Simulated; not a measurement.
# BaAlO3: one candidate of a structure search, part 2 of 3

The task: take a trial cell of BaAlO3 to zero force and stress.

DFT PBE, scalar-relativistic, plane waves, PAW. Earlier steps stand in the parts before.

## 4. Rough relaxation on the coarse mesh

Contents of input.yaml:

```yaml
crystal:
  lattice:
    - [4.11367006, 0.0, 0.0]
    - [-2.05683503, 3.56254278, 0.0]
    - [0.0, 0.0, 6.14732188]
  atoms:
    - { symbol: Ba, position: [0.0, 0.0, 0.5] }
    - { symbol: Al, position: [0.0, 0.0, 0.0] }
    - { symbol: O, position: [0.51798043, 0.0, 0.5] }
    - { symbol: O, position: [0.0, 0.51798043, 0.5] }
    - { symbol: O, position: [0.48201957, 0.48201957, 0.5] }
basis:
  ecutwfc: 420
kpoints:
  mp_grid: { grid: [6, 6, 4] }
hamiltonian:
  xc: pbe
scf:
  occupations: { method: gaussian, width: 0.1 }
  lower_state_search: "off"
output:
  forces: true
  stress: true
  eigenvalues: true
relax:
  adjacent_minimum: "off"
  f_tol: 0.04
  max_steps: 70
  cell: { stress_tol: 0.4 }
```

The run is started by

```
$ dft run input.yaml --threads 1 --pin off --max-ram 2560MiB --backend cpu --events-out ev --progress --plain --runs-dir out
```

Standard output:

```text
Warning: RAYON_NUM_THREADS=1 ignored (pool sized by the plan → 1); use --threads N
Engine: dft, x86_64-unknown-linux-gnu
Pseudopotentials: kind: paw
Pseudopotential: Ba, paw, valence charge 10, recommended cutoff 420 eV (normal), Ba.paw
Pseudopotential: Al, paw, valence charge 3, recommended cutoff 420 eV (normal), Al.paw
Pseudopotential: O, paw, valence charge 6, recommended cutoff 420 eV (normal), O.paw
Functional definition: PBE
  parameter kappa = 0.804
  parameter beta = 0.06672455060314922
  exchange = pbe_x(kappa = kappa, mu = beta*pi^2/3)
  correlation = pbe_c(beta = beta)
Crystal: 5 atoms, lattice volume = 90.090 Å³
Basis set: ecut = 420 eV, 1737 PW (Γ), exchange–correlation on 60×60×90 points (8 copies of the dense FFT grid, shifted against one another)
Bands: 21, of which v1, the nominal top of the filled ones, is band 16 counted from 1 (15 counted from 0)
Symmetry: 12 space group operations
Space group: P-62m (ITA 189), of the structure as read, at distance tolerance 4.5e-5 Å
k-points: 21 of 144 (time reversal used)
Non-local potential: Ba, projectors of the file, l = 0: 3, l = 1: 2, l = 2: 2, l = 3: 2
Non-local potential: Al, projectors of the file, l = 0: 2, l = 1: 2, l = 2: 1
Non-local potential: O, projectors of the file, l = 0: 2, l = 1: 2, l = 2: 1
PAW form: soft (Blöchl's): semilocal exchange-correlation on the pseudo side does not see the compensation charge
PAW one-centre angular grid: Ba, 194 points (default); XC on 64 Gauss nodes
PAW one-centre angular grid: Al, 110 points (default); XC on 64 Gauss nodes
PAW one-centre angular grid: O, 110 points (default); XC on 64 Gauss nodes
Initial density: superposition of atomic densities (neutral atoms: chi_scale 0, normalization atom), corrected by the library's trained network
Initial wavefunctions: pseudopotential atomic-orbital guess
Functional: x = pbe(κ = 0.804, μ = 0.2195149727645171), c = pbe(β = 0.06672455060314922)
SCF iter   1: F=—  HF=-8175.346424 eV  |F-HF|=—  |Δ(HF+E_count)|=         —  Δρ=3.28e-2  dr2=1.86e0  ethr=1.77e-3  ⟨swp⟩=6.5  Hψ=2544  notcnv=0
preconditioner: auto → LDOS  [metal: Δε(μ)=0.066 eV  Ē_g=9.851 eV  σ=0.100 eV  W_gap=0.36  n_scr=22 (ndim 8)  ℏωp=20.6 eV  f_vac=0.012  D(μ)=3.16/eV (n_scr^D=22)  β→1.0]
SCF iter   2: F=—  HF=-8175.122348 eV  |F-HF|=—  |Δ(HF+E_count)|=   2.24e-1  Δρ=9.17e-3  dr2=2.99e-2  ethr=1.77e-3  ⟨swp⟩=2.4  Hψ=946  notcnv=0  defer=13
SCF iter   3: F=—  HF=-8175.137538 eV  |F-HF|=—  |Δ(HF+E_count)|=   1.52e-2  Δρ=2.67e-3  dr2=7.10e-3  ethr=9.63e-5  ⟨swp⟩=2.5  Hψ=762  notcnv=0  defer=13
SCF iter   4: F=—  HF=-8175.136699 eV  |F-HF|=—  |Δ(HF+E_count)|=   8.39e-4  Δρ=1.19e-3  dr2=1.95e-3  ethr=2.29e-5  ⟨swp⟩=2.0  Hψ=673  notcnv=0  defer=13
SCF iter   5: F=—  HF=-8175.136400 eV  |F-HF|=—  |Δ(HF+E_count)|=   2.98e-4  Δρ=3.59e-4  dr2=1.63e-4  ethr=6.29e-6  ⟨swp⟩=2.1  Hψ=656  notcnv=0  defer=13
SCF iter   6: F=—  HF=-8175.136377 eV  |F-HF|=—  |Δ(HF+E_count)|=   2.37e-5  Δρ=7.59e-5  dr2=8.82e-6  ethr=5.25e-7  ⟨swp⟩=2.0  Hψ=656  notcnv=0  defer=13
SCF iter   7: F=—  HF=-8175.136425 eV  |F-HF|=—  |Δ(HF+E_count)|=   4.85e-5  Δρ=6.15e-6  dr2=2.45e-8  ethr=3.23e-10  ⟨swp⟩=7.8  Hψ=2603  notcnv=0
SCF iter   8: F=-8175.136425 eV  HF=-8175.136425 eV  |F-HF|=8.91e-11  |Δ(HF+E_count)|=   8.00e-9  Δρ=1.15e-6  dr2=1.64e-9  ethr=7.91e-11  ⟨swp⟩=3.0  Hψ=1561  notcnv=0
SCF 1 converged in 8 iterations: F = -8175.136425 eV  dr2 = 1.64e-9
relax step   1: F+E_penalty+E_count = -8175.13642527 eV  Δ(F+E_penalty+E_count) = +0.000e0 eV  max|allowed force component| = 2.062e0 eV/Å  Δτ_max = 0.0000 Å  P = +33.138 GPa  Ω = 90.090 Å³  (8 SCF iters, dr2 threshold 1.00e-7 eV, accepted)
Crystal: 5 atoms, lattice volume = 100.197 Å³
Basis set: ecut = 420 eV, 1947 PW (Γ), exchange–correlation on 60×60×90 points (8 copies of the dense FFT grid, shifted against one another)
Initial density: handed on by an earlier stage of this run
Initial wavefunctions: those handed on with the density
iter 1 solved again at ethr=1.32e-3 eV; its pass at ethr=3.10e-3 eV (dr2=4.08e-1 eV) is discarded
SCF iter   1: F=—  HF=-8177.424190 eV  |F-HF|=—  |Δ(HF+E_count)|=         —  Δρ=2.38e-2  dr2=4.07e-1  ethr=1.32e-3  ⟨swp⟩=1.0  Hψ=3089  notcnv=0
preconditioner: auto → LDOS  [metal: Δε(μ)=0.081 eV  Ē_g=9.685 eV  σ=0.100 eV  W_gap=0.42  n_scr=22 (ndim 8)  ℏωp=20.0 eV  f_vac=0.031  D(μ)=3.66/eV (n_scr^D=22)  β→1.0]
SCF iter   2: F=—  HF=-8177.317164 eV  |F-HF|=—  |Δ(HF+E_count)|=   1.07e-1  Δρ=9.04e-3  dr2=4.72e-2  ethr=1.31e-3  ⟨swp⟩=3.0  Hψ=888  notcnv=0
SCF iter   3: F=—  HF=-8177.313641 eV  |F-HF|=—  |Δ(HF+E_count)|=   3.52e-3  Δρ=1.59e-3  dr2=6.31e-3  ethr=1.52e-4  ⟨swp⟩=2.8  Hψ=920  notcnv=0  defer=5
SCF iter   4: F=—  HF=-8177.313396 eV  |F-HF|=—  |Δ(HF+E_count)|=   2.45e-4  Δρ=4.90e-4  dr2=1.42e-4  ethr=2.04e-5  ⟨swp⟩=2.2  Hψ=759  notcnv=0  defer=5
SCF iter   5: F=—  HF=-8177.313466 eV  |F-HF|=—  |Δ(HF+E_count)|=   6.98e-5  Δρ=1.28e-4  dr2=1.94e-5  ethr=4.59e-7  ⟨swp⟩=2.3  Hψ=779  notcnv=0  defer=6
SCF iter   6: F=—  HF=-8177.313477 eV  |F-HF|=—  |Δ(HF+E_count)|=   1.17e-5  Δρ=2.27e-5  dr2=6.58e-7  ethr=6.26e-8  ⟨swp⟩=2.3  Hψ=654  notcnv=0  defer=6
SCF iter   7: F=-8177.313478 eV  HF=-8177.313478 eV  |F-HF|=2.65e-9  |Δ(HF+E_count)|=   6.09e-7  Δρ=3.51e-6  dr2=9.33e-9  ethr=1.61e-9  ⟨swp⟩=8.5  Hψ=2673  notcnv=0
SCF 2 converged in 7 iterations: F = -8177.313478 eV  dr2 = 9.33e-9
relax step   2: F+E_penalty+E_count = -8177.31347797 eV  Δ(F+E_penalty+E_count) = -2.177e0 eV  max|allowed force component| = 1.194e0 eV/Å  Δτ_max = 0.0262 Å  P = +19.001 GPa  Ω = 100.197 Å³  energy of the carried Pulay correction = -2.252e-2 eV  (7 SCF iters, dr2 threshold 5.00e-7 eV, accepted)
Crystal: 5 atoms, lattice volume = 110.503 Å³
Basis set: ecut = 420 eV, 2163 PW (Γ), exchange–correlation on 60×60×90 points (8 copies of the dense FFT grid, shifted against one another)
iter 1 solved again at ethr=8.09e-4 eV; its pass at ethr=3.10e-3 eV (dr2=2.51e-1 eV) is discarded
SCF iter   1: F=—  HF=-8178.565813 eV  |F-HF|=—  |Δ(HF+E_count)|=         —  Δρ=1.28e-2  dr2=2.51e-1  ethr=8.09e-4  ⟨swp⟩=1.4  Hψ=3070  notcnv=0
preconditioner: auto → LDOS  [insulator: Δε(μ)=0.107 eV  Ē_g=9.035 eV  σ=0.100 eV  W_gap=0.55  n_scr=22 (ndim 8)  ℏωp=19.0 eV  f_vac=0.058  D(μ)=4.15/eV (n_scr^D=34)  ε∞_Penn≈5.4  β→1.0]
SCF iter   2: F=—  HF=-8178.525119 eV  |F-HF|=—  |Δ(HF+E_count)|=   4.07e-2  Δρ=4.41e-3  dr2=2.61e-2  ethr=8.09e-4  ⟨swp⟩=3.0  Hψ=872  notcnv=0
SCF iter   3: F=—  HF=-8178.522597 eV  |F-HF|=—  |Δ(HF+E_count)|=   2.52e-3  Δρ=2.32e-3  dr2=5.44e-3  ethr=8.42e-5  ⟨swp⟩=2.3  Hψ=900  notcnv=0
SCF iter   4: F=—  HF=-8178.521468 eV  |F-HF|=—  |Δ(HF+E_count)|=   1.13e-3  Δρ=6.31e-4  dr2=6.89e-4  ethr=1.75e-5  ⟨swp⟩=2.5  Hψ=784  notcnv=0
SCF iter   5: F=—  HF=-8178.521321 eV  |F-HF|=—  |Δ(HF+E_count)|=   1.46e-4  Δρ=1.54e-4  dr2=2.00e-5  ethr=2.22e-6  ⟨swp⟩=2.2  Hψ=766  notcnv=0
SCF iter   6: F=—  HF=-8178.521393 eV  |F-HF|=—  |Δ(HF+E_count)|=   7.14e-5  Δρ=3.37e-5  dr2=9.07e-7  ethr=6.47e-8  ⟨swp⟩=2.2  Hψ=777  notcnv=0
SCF iter   7: F=-8178.521393 eV  HF=-8178.521393 eV  |F-HF|=1.64e-8  |Δ(HF+E_count)|=   4.37e-7  Δρ=8.21e-6  dr2=1.74e-7  ethr=1.61e-9  ⟨swp⟩=8.9  Hψ=2680  notcnv=0
SCF 3 converged in 7 iterations: F = -8178.521393 eV  dr2 = 1.74e-7
relax step   3: F+E_penalty+E_count = -8178.52139311 eV  Δ(F+E_penalty+E_count) = -1.208e0 eV  max|allowed force component| = 2.507e-1 eV/Å  Δτ_max = 0.0356 Å  P = +8.912 GPa  Ω = 110.503 Å³  energy of the carried Pulay correction = -4.316e-2 eV  (7 SCF iters, dr2 threshold 5.00e-7 eV, accepted)
[... 13 lines left out ...]
relax step   4: F+E_penalty+E_count = -8178.99589793 eV  Δ(F+E_penalty+E_count) = -4.745e-1 eV  max|allowed force component| = 9.022e-2 eV/Å  Δτ_max = 0.0065 Å  P = +2.249 GPa  Ω = 117.779 Å³  energy of the carried Pulay correction = -5.651e-2 eV  (8 SCF iters, dr2 threshold 5.00e-7 eV, accepted)
[... 11 lines left out ...]
relax step   5: F+E_penalty+E_count = -8179.00185140 eV  Δ(F+E_penalty+E_count) = -5.953e-3 eV  max|allowed force component| = 3.681e-4 eV/Å  Δτ_max = 0.0057 Å  P = -1.261 GPa  Ω = 125.084 Å³  energy of the carried Pulay correction = -6.903e-2 eV  (6 SCF iters, dr2 threshold 5.00e-7 eV, accepted)
[... 11 lines left out ...]
relax step   6: F+E_penalty+E_count = -8179.02454730 eV  Δ(F+E_penalty+E_count) = -2.270e-2 eV  max|allowed force component| = 5.565e-3 eV/Å  Δτ_max = 0.0004 Å  P = -0.008 GPa  Ω = 121.300 Å³  energy of the carried Pulay correction = -6.265e-2 eV  (6 SCF iters, dr2 threshold 5.00e-7 eV, accepted)
[... 14 lines left out ...]
relax step   7: F+E_penalty+E_count = -8179.46789026 eV  Δ(F+E_penalty+E_count) = -4.433e-1 eV  max|allowed force component| = 5.427e-3 eV/Å  Δτ_max = 0.0000 Å  P = +4.044 GPa  Ω = 121.300 Å³  stress off target by 5.31e0 GPa  SCF on the basis re-selected at this cell (its energy is not comparable with the rows above)  (9 SCF iters)
[... 13 lines left out ...]
relax step   8: F+E_penalty+E_count = -8179.59238311 eV  Δ(F+E_penalty+E_count) = -1.245e-1 eV  max|allowed force component| = 1.778e-2 eV/Å  Δτ_max = 0.0019 Å  P = +1.614 GPa  Ω = 129.061 Å³  energy of the carried Pulay correction = -1.870e-2 eV  (7 SCF iters, dr2 threshold 5.00e-7 eV, accepted)
[... 13 lines left out ...]
relax step   9: F+E_penalty+E_count = -8179.60212576 eV  Δ(F+E_penalty+E_count) = -9.743e-3 eV  max|allowed force component| = 7.808e-3 eV/Å  Δτ_max = 0.0008 Å  P = +0.182 GPa  Ω = 135.707 Å³  energy of the carried Pulay correction = -4.366e-2 eV  (8 SCF iters, dr2 threshold 5.00e-7 eV, accepted)
Basis set: ecut = 420 eV, 2667 PW (Γ), exchange–correlation on 72×72×90 points (8 copies of the dense FFT grid, shifted against one another)
iter 1 solved again at ethr=2.13e-6 eV; its pass at ethr=3.10e-3 eV (dr2=6.59e-4 eV) is discarded
SCF iter   1: F=—  HF=-8179.647374 eV  |F-HF|=—  |Δ(HF+E_count)|=         —  Δρ=9.65e-4  dr2=4.40e-4  ethr=2.13e-6  ⟨swp⟩=2.1  Hψ=3464  notcnv=0
preconditioner: auto → LDOS  [metal: Δε(μ)=0.010 eV  Ē_g=8.026 eV  σ=0.100 eV  W_gap=0.06  n_scr=22 (ndim 8)  ℏωp=17.2 eV  f_vac=0.177  D(μ)=6.29/eV (n_scr^D=52)  β→1.0]
SCF iter   2: F=—  HF=-8179.649220 eV  |F-HF|=—  |Δ(HF+E_count)|=   1.85e-3  Δρ=5.14e-4  dr2=4.89e-4  ethr=1.42e-6  ⟨swp⟩=2.0  Hψ=746  notcnv=0
SCF iter   3: F=—  HF=-8179.649188 eV  |F-HF|=—  |Δ(HF+E_count)|=   3.24e-5  Δρ=7.84e-5  dr2=6.37e-6  ethr=1.42e-6  ⟨swp⟩=1.0  Hψ=441  notcnv=0
SCF iter   4: F=—  HF=-8179.649291 eV  |F-HF|=—  |Δ(HF+E_count)|=   1.03e-4  Δρ=3.38e-5  dr2=2.23e-6  ethr=2.06e-8  ⟨swp⟩=1.1  Hψ=449  notcnv=0
SCF iter   5: F=—  HF=-8179.649293 eV  |F-HF|=—  |Δ(HF+E_count)|=   2.02e-6  Δρ=8.97e-6  dr2=9.51e-8  ethr=7.20e-9  ⟨swp⟩=1.0  Hψ=441  notcnv=0
SCF iter   6: F=—  HF=-8179.649293 eV  |F-HF|=—  |Δ(HF+E_count)|=   4.59e-9  Δρ=2.10e-6  dr2=7.55e-9  ethr=3.07e-10  ⟨swp⟩=1.5  Hψ=477  notcnv=0
SCF iter   7: F=-8179.649293 eV  HF=-8179.649293 eV  |F-HF|=5.25e-10  |Δ(HF+E_count)|=  1.31e-10  Δρ=6.97e-7  dr2=1.03e-9  ethr=1.03e-11  ⟨swp⟩=4.1  Hψ=1483  notcnv=0
SCF 10 converged in 7 iterations: F = -8179.649293 eV  dr2 = 1.03e-9
relax step  10: F+E_penalty+E_count = -8179.64929266 eV  Δ(F+E_penalty+E_count) = -4.717e-2 eV  max|allowed force component| = 7.833e-3 eV/Å  Δτ_max = 0.0000 Å  P = +0.291 GPa  Ω = 135.707 Å³  stress off target by 3.03e-1 GPa  SCF on the basis re-selected at this cell (its energy is not comparable with the rows above)  (7 SCF iters)
basis re-selected at this cell: Δ(F+E_penalty+E_count) = -4.717e-2 eV, ΔP = +0.109 GPa vs the last step (what re-selecting the basis moved, of the pressure what is left beyond the Pulay correction that the steps carried, after the strain that the cell walked since its last selection, with what the two solves' SCF thresholds leave and, on support functions, any second-order correction that the steps lacked; it is no measure of the basis error at this ecutwfc). The dense FFT grid was sized anew with the basis: this SCF ran on 36×36×45 points, the steps before it on 32×32×45, so part of this shift can come from that change (see relax.cell in the input reference). This SCF's stress stands 3.03e-1 GPa from its target on what of the cell is left free (relax.cell.stress_tol is 4.00e-1 GPa) and its largest allowed force component is 7.83e-3 eV/Å (relax.f_tol is 4.00e-2 eV/Å): within both
SCF converged after 7 iterations
Free energy (F): -8179.649293 eV
Harris-Foulkes:  -8179.649293 eV  (|F-HF|=5.25e-10)
Internal energy: -8179.617668 eV  (E = F + TS)
E sigma→0 (E₀):  -8179.633480 eV
Entropy (-TS):   -0.031624 eV (-6.325 meV/atom)
Fermi energy:    2.257305 eV
--- Per-component energies (eV) ---
  E_band       = -160.995796
  E_kinetic    = 696.342168
  E_local      = -2705.612806  (includes V_loc(G=0)·N_el)
  E_nonlocal   = 215.812448
  E_hartree    = 1105.202968
  E_xc         = -421.681716
  E_vxc        = -436.659118  (∫ρ·V_xc dr)
  E_paw        = -6162.963419  (= ΣΔE_a)
  E_vpaw       = -141.290298  (= ΣTr[D̂ρ^β])
  E_aug_tail   = 0.006751  (compensation charges beyond the density's cutoff)
  E_ewald      = -906.724061
  E_smearing   = -0.031624  (= −TS)
  E_closure    = -0.000000  (closes the sum)
  Σ components = -8179.649293   (vs F -8179.649293, Δ=0.00e0)
--- Forces (eV/Å), atoms counted from 1 ---
  atom   1  Ba    -0.00000000     0.00000000     0.00000000
  atom   2  Al    -0.00000000     0.00000000     0.00000000
  atom   3  O      0.00783347    -0.00000000    -0.00000000
  atom   4  O     -0.00391673     0.00678398     0.00000000
  atom   5  O     -0.00391673    -0.00678398     0.00000000
  max |Σ_I F_I| component: 2.60e-18 eV/Å
--- Stress (GPa, compression-positive) ---
        0.303399       0.000000      -0.000000
        0.000000       0.303399       0.000000
       -0.000000       0.000000       0.265340
  P = ⅓ Tr σ = 0.2907 GPa (2.907 kbar)
--- Band table (eV; the first three rows and the last of 21) ---
  k-point 0: bands = ["-22.4337", "-14.0975", "-13.0567", "-13.0567", "-8.3998", "-8.1839", "-8.1839", "-2.8570", "-1.1174", "0.6284", "1.8732", "1.8732", "1.9835", "1.9835", "2.1186", "3.5988", "3.5988", "4.0959", "4.0959", "4.1161", "6.8823"]
  k-point 1: bands = ["-22.4334", "-14.0974", "-13.0566", "-13.0566", "-8.4457", "-8.1832", "-8.1832", "-2.5653", "-1.1167", "0.6495", "1.8658", "1.8658", "1.9837", "1.9837", "2.1189", "3.0004", "3.6002", "3.6002", "3.9319", "3.9319", "7.3338"]
  k-point 2: bands = ["-22.4331", "-14.0973", "-13.0566", "-13.0566", "-8.4899", "-8.1825", "-8.1825", "-2.2242", "-1.1159", "0.7235", "1.8586", "1.8586", "1.9841", "1.9841", "2.0612", "2.1194", "3.6036", "3.6036", "3.7916", "3.7916", "7.7525"]
  k-point 20: bands = ["-22.3569", "-14.1664", "-14.1664", "-12.9379", "-8.4212", "-6.7665", "-6.7665", "-1.7489", "0.1905", "0.1905", "0.3111", "0.6030", "0.6030", "1.8964", "1.8964", "1.9660", "2.3969", "2.8140", "3.0648", "3.0648", "8.3614"]
--- Relaxed structure (8 steps of the walk, 8 accepted, 2 SCFs on fresh bases) ---
  F+E_penalty+E_count = -8179.64929266 eV   max|allowed force component| = 7.833e-3 eV/Å   (the final SCF, on the basis selected at the relaxed cell)
  cell:  # Å, volume = 135.7066 Å³
    - [4.9698642128715536, -3.168554862335384e-17, -4.239690436104267e-33]
    - [-2.4849321064357768, 4.304028661705919, -1.9591787995330477e-33]
    - [-6.335642232590064e-33, -7.038532632254311e-33, 6.344264829794604]
  atoms:
    - { symbol: Ba, position: [-4.620614966884728e-19, -5.1736745588893264e-20, 0.49999999999999994] }
    - { symbol: Al, position: [-4.620614966884711e-19, -5.1736745588893625e-20, 7.418412301374843e-68] }
    - { symbol: O, position: [0.499814220454027, 3.364070667436716e-19, 0.49999999999999994] }
    - { symbol: O, position: [5.551115123125783e-17, 0.4998142204540271, 0.49999999999999994] }
    - { symbol: O, position: [0.5001857795459728, 0.5001857795459729, 0.49999999999999994] }
```

It took 27 s on 1 thread of Intel Xeon 6975P-C (Granite Rapids), shared host; peak memory 0.41 GiB.

Step by step:

```csv
step,energy from step 1 (eV/cell),largest force component (eV/Å),pressure (GPa),volume (Å³)
1,0.0000,2.0618,33.14,90.09
2,-2.1771,1.1938,19.00,100.20
3,-3.3850,0.2507,8.91,110.50
4,-3.8595,0.0902,2.25,117.78
5,-3.8654,0.0004,-1.26,125.08
6,-3.8881,0.0056,-0.01,121.30
7,-4.3315,0.0054,4.04,121.30
8,-4.4560,0.0178,1.61,129.06
9,-4.4657,0.0078,0.18,135.71
10,-4.5129,0.0078,0.29,135.71
```

Step 1 is the start. Steps 7, 10 each repeat the geometry before them on a plane-wave basis chosen anew, so the energy can jump there without any move.

|  | before | after | change |
| --- | --- | --- | --- |
| a (Å) | 4.114 | 4.970 | +20.8 % |
| b (Å) | 4.114 | 4.970 | +20.8 % |
| c (Å) | 6.147 | 6.344 | +3.2 % |
| volume (Å³/atom) | 18.02 | 27.14 | +50.6 % |
| shortest distance (Å) | 1.983 | 2.484 | +25.3 % |
| space group (0.01 Å) | P-62m | P6/mmm | changed |

The run keeps the 12 symmetry operations of the start, so it could not have lowered the symmetry.

## 5. Spin check on a coarse mesh

Contents of input.yaml:

```yaml
crystal:
  lattice:
    - [4.9698642129, 0.0, 0.0]
    - [-2.4849321064, 4.3040286617, 0.0]
    - [0.0, 0.0, 6.3442648298]
  atoms:
    - { symbol: Ba, position: [0.0, 0.0, 0.5] }
    - { symbol: Al, position: [0.0, 0.0, 0.0] }
    - { symbol: O, position: [0.5, 0.0, 0.5], spin: 1.0 }
    - { symbol: O, position: [0.0, 0.5, 0.5], spin: 1.0 }
    - { symbol: O, position: [0.5, 0.5, 0.5], spin: 1.0 }
basis:
  ecutwfc: 420
kpoints:
  mp_grid: { grid: [6, 6, 4] }
hamiltonian:
  xc: pbe
scf:
  occupations: { method: gaussian, width: 0.1 }
  lower_state_search: "off"
output:
  forces: true
  stress: true
  eigenvalues: true
  populations: true
magnetization:
  spin_polarized: true
```

The run is started by

```
$ dft run input.yaml --threads 1 --pin off --max-ram 2560MiB --backend cpu --events-out ev --progress --plain --runs-dir out
```

Standard output, shortened:

```text
[...]
SCF converged after 28 iterations
Magnetization: 0.3057 μB (15.6529 up, 15.3471 down)
Absolute magnetization: 0.8821 μB (∫|ρ↑−ρ↓|, with the PAW one-centre terms)
Spin contamination: 0.2474 ħ² per cell (⟨S²⟩ above its minimum at these occupations)
[...]
        0.000000       0.563786       0.000000
       -0.000000       0.000000       0.378286
  P = ⅓ Tr σ = 0.5020 GPa (5.020 kbar)
--- Band table (eV; the first three rows and the last of 42) ---
[... band rows left out ...]
[...]
--- Löwdin populations: 5 sites ---
  site symbol       q [e]    m [muB]
     0     Ba      8.0811     0.0174
     1     Al      2.6086    -0.2517
     2      O      6.6443     0.1885
     3      O      6.6443     0.1885
     4      O      6.6443     0.1885
  spilling = 0.012171 (of n_electrons = 31.000000)
```

It took 10 s on 1 thread of Intel Xeon 6975P-C (Granite Rapids), shared host; peak memory 0.46 GiB.

Per atom:

```csv
atom,moment in the atom's sphere (μB),Löwdin electrons
Ba1,0.03,8.08
Al2,-0.12,2.61
O3,0.18,6.64
O4,0.18,6.64
O5,0.18,6.64
```

The Löwdin counts miss 0.38 of the 31 electrons, which the atomic orbitals do not span, so they are no charges.

The same cell is solved with trial moments on O. The largest site moment that stays is 0.18 μB and the cell's total 0.31 μB. The workflow keeps spin only above 0.25 μB on a site, so the next run goes without spin, although a moment survived, so a magnetic state may lie a little lower.

(Part 2 of 3 ends here.)
